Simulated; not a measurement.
# NiO2: the cost of one run

Computed with an electronic-structure code (DFT PBE+U+D3(BJ), scalar-relativistic, plane waves, PAW, unless a step's input says otherwise).

1 further run of the same task is left out (set aside as unsound or not needed).

**1. The structure to begin with**

It takes space group R-3m (No. 166, trigonal). Conventional cell: a = 2.804 Å, b = 2.804 Å, c = 14.536 Å, α = 90.00°, β = 90.00°, γ = 120.00°. Ni (site symmetry -3m) has 6 O at 1.88 Å as nearest neighbours. O (site symmetry 3m) is surrounded by 3 Ni at 1.88 Å.

Structure file:

```cif
data_structure
_symmetry_space_group_name_H-M 'R-3m:H'
_symmetry_Int_Tables_number 166
_cell_length_a 2.8043
_cell_length_b 2.8043
_cell_length_c 14.5362
_cell_angle_alpha 90.000
_cell_angle_beta 90.000
_cell_angle_gamma 120.000
_cell_volume 99.00
loop_
_atom_site_label
_atom_site_type_symbol
_atom_site_symmetry_multiplicity
_atom_site_Wyckoff_symbol
_atom_site_fract_x
_atom_site_fract_y
_atom_site_fract_z
_atom_site_occupancy
Ni1 Ni 3 a 0.00000 0.00000 0.00000 1
O1 O 6 c 0.66667 0.33333 0.93411 1
```

It goes back to an entry of the Materials Project, which need not be the stable form.

This cell was relaxed beforehand with the same method: volume 11.00 Å³/atom, gap on the mesh 1.39 eV.

**2. Band edges anywhere in the zone**

input.yaml

```yaml
crystal:
  lattice:
    - [1.4021444806, 0.8095284933, 4.8454028285]
    - [-1.4021444806, 0.8095284933, 4.8454028285]
    - [0.0, -1.6190569867, 4.8454028285]
  atoms:
    - { symbol: Ni, position: [0.0, 0.0, 0.0] }
    - { symbol: O, position: [0.6007779186, 0.6007779186, 0.6007779186] }
    - { symbol: O, position: [0.3992220814, 0.3992220814, 0.3992220814] }
basis:
  ecutwfc: 420
kpoints:
  mp_grid: { grid: [12, 12, 12] }
  band_path: { path: [VBM, CBM], npoints: 2 }
hamiltonian:
  xc: pbe
  dispersion: d3bj
  hubbard: { sites: [{ species: Ni, l: d, u_eff: 6.2 }] }
scf:
  occupations: { method: gaussian, width: 0.02 }
output:
  forces: false
  stress: false
  eigenvalues: true
checkpoint:
  read: start.run
  write: ck
  compress: false
  write_wavefunctions: false
  write_every: 100000
```

Run with:

```console
dft run input.yaml --threads 1 --pin off --max-ram 2560MiB --backend cpu --events-out ev --progress --plain --runs-dir out
```

Q: Estimate wall time and peak memory on 1 thread of Intel Xeon 6975P-C (Granite Rapids), shared host.

About 6.5 s, with a peak of 0.44 GiB.
